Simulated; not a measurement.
# C2N: one candidate of a structure search

Where does this trial cell of C2N go when cell and atoms are let free?

Program: an electronic-structure code. Level of theory: DFT PBE, scalar-relativistic, plane waves, PAW. These are calculated values, not measurements.

1 further run of the same task is left out (it didn't finish).

## Step 1: The structure to begin with

It takes space group P-3m1 (No. 164, trigonal). Conventional cell: a = 2.864 Å, b = 2.864 Å, c = 4.638 Å, α = 90.00°, β = 90.00°, γ = 120.00°. Around C (site symmetry 3m) lie 3 N at 2.02 Å. N (site symmetry -3m) has 6 C at 2.02 Å in its first shell of neighbours.

Structure file:

```
CELL_PARAMETERS angstrom
2.86397 0.00000 0.00000
-1.43199 2.48027 0.00000
0.00000 0.00000 4.63804
ATOMIC_POSITIONS crystal
C 0.33333 0.66667 0.25000
C 0.66667 0.33333 0.75000
N 0.00000 0.00000 0.00000
```

The cell is invented: species swapped into a database cell of VCl2 (P-3m1, No. 164), with N on the V sites and C on the Cl sites. Its size is a rough estimate.

## Step 2: A first look at the guess

File input.yaml:

```yaml
crystal:
  lattice:
    - [2.8639711, 0.0, 0.0]
    - [-1.43198555, 2.48027173, 0.0]
    - [0.0, 0.0, 4.63804207]
  atoms:
    - { symbol: C, position: [0.33333333, 0.66666667, 0.25] }
    - { symbol: C, position: [0.66666667, 0.33333333, 0.75] }
    - { symbol: "N", position: [0.0, 0.0, 0.0] }
basis:
  ecutwfc: 420
kpoints:
  mp_grid: { grid: [6, 6, 4] }
hamiltonian:
  xc: pbe
scf:
  occupations: { method: gaussian, width: 0.1 }
  lower_state_search: "off"
output:
  forces: true
  stress: true
  eigenvalues: true
```

Command:

```console
dft run input.yaml --threads 1 --pin off --max-ram 2560MiB --backend cpu --events-out ev --progress --plain --runs-dir out
```

The program printed (excerpt; [...] marks lines left out):

```text
[...]
SCF converged after 8 iterations
Free energy (F): -873.800116 eV
[...]
E sigma→0 (E₀):  -873.796009 eV
Entropy (-TS):   -0.008213 eV (-2.738 meV/atom)
Fermi energy:    4.684155 eV
[...]
--- Forces (eV/Å), atoms counted from 1 ---
  atom   1  C      0.00000000     0.00000000    -1.83246090
  atom   2  C      0.00000000    -0.00000000     1.83246090
  atom   3  N     -0.00000000     0.00000000     0.00000000
[...]
--- Stress (GPa, compression-positive) ---
      -31.111271      -0.000000      -0.000000
       -0.000000     -31.111271      -0.000000
       -0.000000      -0.000000     -33.349049
  P = ⅓ Tr σ = -31.8572 GPa (-318.572 kbar)
--- Band table (eV; the first three rows and the last of 24) ---
  k-point 0: bands = ["-12.7309", "-5.6971", "-3.1719", "3.0493", "3.0493", "5.0506", "5.3227", "6.3151", "6.3151", "8.6396", "8.6396"]
[...]
```

Wall time 1.9 s (1 thread of Intel Xeon at 2.50GHz (Skylake/Cascade Lake), shared host); peak memory 0.29 GiB.

The probe gives pressure -31.9 GPa, largest force 1.83 eV/Å, gap on this mesh none (metal). A guess like this is first relaxed loosely on the coarse mesh.

## Step 3: Spin check on a coarse mesh

File input.yaml:

```yaml
crystal:
  lattice:
    - [2.8639711, 0.0, 0.0]
    - [-1.43198555, 2.48027173, 0.0]
    - [0.0, 0.0, 4.63804207]
  atoms:
    - { symbol: C, position: [0.33333333, 0.66666667, 0.25], spin: 1.0 }
    - { symbol: C, position: [0.66666667, 0.33333333, 0.75], spin: 1.0 }
    - { symbol: "N", position: [0.0, 0.0, 0.0], spin: 1.0 }
basis:
  ecutwfc: 420
kpoints:
  mp_grid: { grid: [6, 6, 4] }
hamiltonian:
  xc: pbe
scf:
  occupations: { method: gaussian, width: 0.1 }
  lower_state_search: "off"
output:
  forces: true
  stress: true
  eigenvalues: true
  populations: true
magnetization:
  spin_polarized: true
```

Command:

```console
dft run input.yaml --threads 1 --pin off --max-ram 2560MiB --backend cpu --events-out ev --progress --plain --runs-dir out
```

The program printed (excerpt; [...] marks lines left out):

```text
[...]
SCF converged after 18 iterations
Magnetization: -0.0000 μB (6.5000 up, 6.5000 down)
Absolute magnetization: 0.0000 μB (∫|ρ↑−ρ↓|, with the PAW one-centre terms)
Spin contamination: 0.0000 ħ² per cell (⟨S²⟩ above its minimum at these occupations)
[...]
       -0.000000      -0.000000     -33.349104
  P = ⅓ Tr σ = -31.8572 GPa (-318.572 kbar)
--- Band table (eV; the first three rows and the last of 48) ---
  k-point 0 ↑: bands = ["-12.7308", "-5.6971", "-3.1719", "3.0493", "3.0493", "5.0506", "5.3227", "6.3151", "6.3151", "8.6396", "8.6396", "8.7549"]
[...]
--- Löwdin populations: 3 sites ---
  site symbol       q [e]    m [muB]
     0      C      3.9216    -0.0000
     1      C      3.9216    -0.0000
     2      N      5.1230     0.0000
  spilling = 0.002595 (of n_electrons = 13.000000)
```

Run time: 4.8 s. Hardware: 1 thread of Intel Xeon at 2.50GHz (Skylake/Cascade Lake), shared host; peak memory 0.29 GiB.

Per atom:

```
atom  Löwdin electrons
  C1              3.92
  C2              3.92
  N3              5.12
```

The same cell is solved with trial moments on C and N. The largest site moment that stays is 0.00 μB and the cell's total 0.00 μB. The workflow keeps spin only above 0.25 μB on a site, so the next run goes without spin.

[end of part 1 of 3]
